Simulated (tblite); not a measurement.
# C4H3F3 (SMILES C=C(F)C=C(F)F): GFN2-xTB

What is the solvation energy at fixed shape (GBSA, ch2cl2) of C4H3F3 at GFN2-xTB? The job is set up through a Python script.

Program for the calculation: tblite 0.8.0.

5 further runs of the same task are left out: 5 set aside as unsound or not needed.

## (1) The system as given

The species is C4H3F3 (10 atoms), meant as a singlet with charge 0. SMILES: `C=C(F)C=C(F)F`. The shape comes from a force field and isn't a relaxed structure. This is one conformer, not always the lowest.

Bond lengths: C1–C2 1.333 Å, C2–F3 1.340 Å, C2–C4 1.482 Å, C4–C5 1.297 Å, C5–F6 1.355 Å, C5–F7 1.366 Å, C1–H8 1.031 Å, C1–H9 1.080 Å, C4–H10 1.052 Å. Some angles: C1–C2–F3 116.4°, C1–C2–C4 125.0°, F3–C2–C4 118.4°, C2–C4–C5 123.6°, C4–C5–F6 123.6°, C4–C5–F7 118.9°, F6–C5–F7 117.4°, C2–C1–H8 121.6°, C2–C1–H9 118.6°, C2–C4–H10 115.9°.

## (2) The charge distribution at GFN2-xTB

File xtb_job.py:

```python
import json
import numpy as np
from tblite.interface import Calculator

symbols = ["C", "C", "F", "C", "C", "F", "F", "H", "H", "H"]
numbers = np.array([6, 6, 9, 6, 6, 9, 9, 1, 1, 1])
positions = np.array([
    [-0.618400, -1.374200, -1.130500],
    [-0.293800, -0.677900, -0.041200],
    [-0.470100, -1.295300, 1.135300],
    [0.337500, 0.663400, -0.046900],
    [0.647500, 1.315000, 1.030300],
    [0.535900, 0.797300, 2.277700],
    [1.178400, 2.568600, 0.915200],
    [-1.038100, -2.313400, -1.066300],
    [-0.576600, -0.881500, -2.090900],
    [0.380700, 1.146900, -0.979800],
]) / 0.529177210903  # angstrom to bohr

calc = Calculator("GFN2-xTB", numbers, positions, charge=0, uhf=0)
calc.add("bond-orders")
calc.add("molecular-multipoles")
sp = calc.singlepoint()

thr = 0.3
print(f"total energy: {sp.get('energy') * 27.211386:.8f} eV")
eps = np.atleast_2d(sp.get("orbital-energies")) * 27.211386
occ = np.atleast_2d(sp.get("orbital-occupations"))
filled = occ.sum(axis=0) if eps.shape[0] == 1 else occ[0]
homo = np.nonzero(filled > 0.5)[0].max()
print("  MO   occupation   energy/eV")
for i in range(max(0, homo - 4), min(eps.shape[1], homo + 5)):
    print(f"{i + 1:4d} {filled[i]:10.4f} {eps[0, i]:12.4f}")
mu = sp.get("dipole") * 2.541746
print(f"Dipole moment: {np.linalg.norm(mu):.4f} D, components " + " ".join(f"{c:.4f}" for c in mu))
q = sp.get("charges")
print("atom     charge    atomic energy/Eh")
for i, (s, e) in enumerate(zip(symbols, sp.get("energies"))):
    print(f"{s:<2}{i + 1:<3} {q[i]:9.4f} {e:14.6f}")
bo = sp.get("bond-orders")
bo = bo[..., 0] if bo.ndim == 3 else bo
print("Wiberg-Mayer bond orders above {}:".format(thr))
for i in range(len(symbols)):
    for k in range(i):
        if bo[i, k] > thr:
            print(f"  {symbols[k]}{k + 1}-{symbols[i]}{i + 1}  {bo[i, k]:.3f}")
print("traceless quadrupole (xx xy yy xz yz zz, e bohr^2):", np.round(sp.get("quadrupole"), 4))
out = {k: np.asarray(sp.get(k)).tolist() for k in ("energy", "gradient", "charges", "dipole", "orbital-energies", "orbital-occupations", "bond-orders", "energies", "quadrupole")}
out.update(symbols=symbols, positions=(positions * 0.529177210903).tolist())
json.dump(out, open("results.json", "w"))
```

Command:

```bash
python xtb_job.py
```

The log of the run:

```text
------------------------------------------------------------
  cycle        total energy    energy error   density error
------------------------------------------------------------
      1     -24.04973018820  -2.4272922E+01   2.0503042E-01
      2     -24.14972399690  -9.9993809E-02   1.4027373E-01
      3     -24.20787303454  -5.8149038E-02   6.9313222E-02
      4     -24.22429967594  -1.6426641E-02   2.4145148E-02
      5     -24.22464159593  -3.4192000E-04   8.4753368E-03
      6     -24.22509430913  -4.5271320E-04   3.1040009E-03
      7     -24.22511289685  -1.8587716E-05   7.8186156E-04
      8     -24.22511361309  -7.1623840E-07   3.4285281E-04
      9     -24.22511375791  -1.4481852E-07   6.6069105E-05
     10     -24.22511376417  -6.2671397E-09   2.6036376E-05
     11     -24.22511376533  -1.1600108E-09   7.1866298E-06
------------------------------------------------------------

 total:                                   0.005 sec
total energy: -659.19892156 eV
  MO   occupation   energy/eV
  16     2.0000     -14.0453
  17     2.0000     -13.5046
  18     2.0000     -13.1002
  19     2.0000     -12.9486
  20     2.0000     -11.5977
  21     0.0000      -7.8558
  22     0.0000      -5.2131
  23     0.0000      -0.9004
  24     0.0000       0.4515
Dipole moment: 3.3275 D, components -0.5141 -0.2365 -3.2791
atom     charge    atomic energy/Eh
C 1     -0.1153      -2.141680
C 2      0.1782      -2.130536
F 3     -0.2031      -4.761747
C 4     -0.0858      -2.152419
C 5      0.3293      -2.094347
F 6     -0.1693      -4.750641
F 7     -0.1955      -4.763300
H 8      0.0898      -0.477844
H 9      0.0670      -0.484526
H 10     0.1047      -0.468075
Wiberg-Mayer bond orders above 0.3:
  C1-C2  1.816
  C2-F3  0.976
  C2-C4  1.069
  C4-C5  1.758
  C5-F6  0.993
  C5-F7  0.967
  C1-H8  0.972
  C1-H9  0.975
  C4-H10  0.954
traceless quadrupole (xx xy yy xz yz zz, e bohr^2): [ 2.882  -3.8008 -1.501   0.8864  2.6336 -1.3809]
```

Run time: 0.18 s. Hardware: 1 thread of Intel Xeon 6975P-C (Granite Rapids), shared host.

Atomic charges (e):

```
atom  Mulliken
  C1    -0.115
  C2    +0.178
  F3    -0.203
  C4    -0.086
  C5    +0.329
  F6    -0.169
  F7    -0.195
  H8    +0.090
  H9    +0.067
 H10    +0.105
```

## (3) Energy and one-electron properties at GFN2-xTB (GBSA ch2cl2)

File geom.xyz:

```xyz
10
start geometry
C     -0.618400    -1.374200    -1.130500
C     -0.293800    -0.677900    -0.041200
F     -0.470100    -1.295300     1.135300
C      0.337500     0.663400    -0.046900
C      0.647500     1.315000     1.030300
F      0.535900     0.797300     2.277700
F      1.178400     2.568600     0.915200
H     -1.038100    -2.313400    -1.066300
H     -0.576600    -0.881500    -2.090900
H      0.380700     1.146900    -0.979800
```

File calc.py:

```python
"""GFN2-xTB single point with population analysis"""
import json
import numpy as np
from tblite.interface import Calculator
from tblite.interface import symbols_to_numbers

symbols = list(map(str, np.loadtxt("geom.xyz", skiprows=2, usecols=0, dtype=str, ndmin=1)))
numbers = np.array(symbols_to_numbers(symbols))
positions = np.loadtxt("geom.xyz", skiprows=2, usecols=(1, 2, 3), ndmin=2) / 0.52917721

calc = Calculator("GFN2-xTB", numbers, positions, charge=0, uhf=0)
calc.add("gbsa-solvation", "ch2cl2")
calc.add("bond-orders")
calc.add("molecular-multipoles")
res = calc.singlepoint()

thr = 0.1
print(f"E(total): {res.get('energy') * 27.211386:.8f} eV")
eps = np.atleast_2d(res.get("orbital-energies")) * 27.211386
occ = np.atleast_2d(res.get("orbital-occupations"))
filled = occ.sum(axis=0) if eps.shape[0] == 1 else occ[0]
homo = np.nonzero(filled > 0.5)[0].max()
print("  MO   occupation   energy/eV")
for i in range(max(0, homo - 4), min(eps.shape[1], homo + 5)):
    print(f"{i + 1:4d} {filled[i]:10.4f} {eps[0, i]:12.4f}")
mu = res.get("dipole") * 2.541746
print(f"dipole: {np.linalg.norm(mu):.4f} D, components " + " ".join(f"{c:.4f}" for c in mu))
q = res.get("charges")
print("atom     charge    atomic energy/Eh")
for i, (s, e) in enumerate(zip(symbols, res.get("energies"))):
    print(f"{s:<2}{i + 1:<3} {q[i]:9.4f} {e:14.6f}")
bo = res.get("bond-orders")
bo = bo[..., 0] if bo.ndim == 3 else bo
print("Bond orders above {}:".format(thr))
for i in range(len(symbols)):
    for k in range(i):
        if bo[i, k] > thr:
            print(f"  {symbols[k]}{k + 1}-{symbols[i]}{i + 1}  {bo[i, k]:.3f}")
print("traceless quadrupole (xx xy yy xz yz zz, e bohr^2):", np.round(res.get("quadrupole"), 4))
out = {k: np.asarray(res.get(k)).tolist() for k in ("energy", "gradient", "charges", "dipole", "orbital-energies", "orbital-occupations", "bond-orders", "energies", "quadrupole")}
out.update(symbols=symbols, positions=(positions * 0.529177210903).tolist())
json.dump(out, open("results.json", "w"))
```

Command:

```bash
python calc.py
```

The log of the run:

```text
------------------------------------------------------------
  cycle        total energy    energy error   density error
------------------------------------------------------------
      1     -24.06398372434  -2.4284519E+01   2.0503042E-01
      2     -24.16903650302  -1.0505278E-01   1.4278310E-01
      3     -24.22371098696  -5.4674484E-02   6.8068240E-02
      4     -24.23232286387  -8.6118769E-03   2.0934750E-02
      5     -24.23260182946  -2.7896559E-04   7.7903986E-03
      6     -24.23299748758  -3.9565812E-04   2.6408747E-03
      7     -24.23300596312  -8.4755419E-06   7.1967717E-04
      8     -24.23300643314  -4.7002706E-07   2.2293677E-04
      9     -24.23300648761  -5.4461829E-08   4.8446912E-05
     10     -24.23300649894  -1.1336120E-08   2.5161785E-05
     11     -24.23300650179  -2.8500047E-09   3.8619222E-06
------------------------------------------------------------

 total:                                   0.005 sec
E(total): -659.41369386 eV
  MO   occupation   energy/eV
  16     2.0000     -14.0414
  17     2.0000     -13.2708
  18     2.0000     -13.0830
  19     2.0000     -12.9421
  20     2.0000     -11.5079
  21     0.0000      -7.7582
  22     0.0000      -5.0963
  23     0.0000      -0.8980
  24     0.0000       0.4931
dipole: 4.0624 D, components -0.6510 -0.4399 -3.9857
atom     charge    atomic energy/Eh
C 1     -0.1101      -2.140829
C 2      0.1803      -2.127972
F 3     -0.2313      -4.776135
C 4     -0.0797      -2.150982
C 5      0.3279      -2.091636
F 6     -0.1960      -4.764758
F 7     -0.2112      -4.771634
H 8      0.0971      -0.476168
H 9      0.0920      -0.475195
H 10     0.1311      -0.457696
Bond orders above 0.1:
  C1-C2  1.821
  C2-F3  0.955
  C2-C4  1.070
  C4-C5  1.766
  C5-F6  0.974
  C5-F7  0.956
  C1-H8  0.970
  C1-H9  0.971
  C4-H10  0.947
traceless quadrupole (xx xy yy xz yz zz, e bohr^2): [ 2.9621 -4.0147 -1.5972  0.8765  2.6215 -1.3649]
```

Run time: 0.18 s. Hardware: 1 thread of Intel Xeon 6975P-C (Granite Rapids), shared host.

Atomic charges (e):

```
atom  Mulliken
  C1    -0.110
  C2    +0.180
  F3    -0.231
  C4    -0.080
  C5    +0.328
  F6    -0.196
  F7    -0.211
  H8    +0.097
  H9    +0.092
 H10    +0.131
```

## (4) What came out

Level: GFN2-xTB.

| quantity | value |
| --- | --- |
| gas phase: total energy | -24.22511 Eh |
| gas phase: dipole moment | 3.33 D |
| gas phase: HOMO energy | -11.60 eV |
| gas phase: LUMO energy | -7.86 eV |
| gas phase: HOMO–LUMO gap | 3.74 eV |
| gas phase: largest force on an atom | 2.806 eV/Å |
| GBSA, ch2cl2: total energy | -24.23301 Eh |
| GBSA, ch2cl2: dipole moment | 4.06 D |
| GBSA, ch2cl2: HOMO energy | -11.51 eV |
| GBSA, ch2cl2: LUMO energy | -7.76 eV |
| GBSA, ch2cl2: HOMO–LUMO gap | 3.75 eV |
| GBSA, ch2cl2: largest force on an atom | 2.768 eV/Å |
| energy change from gas to solvent at fixed shape | -0.215 eV |

The solvent model (GBSA, ch2cl2) lowers the energy by 0.21 eV (−20.7 kJ/mol) at the same shape. The largest force (GBSA, ch2cl2) is 2.77 eV/Å: the shape isn't a stationary point for this species at this level. The largest force (gas phase) is 2.81 eV/Å: the shape isn't a stationary point for this species at this level. Mulliken charges (gas phase) run from -0.20 on F3 to +0.33 on C5. Mulliken charges (GBSA, ch2cl2) run from -0.23 on F3 to +0.33 on C5.
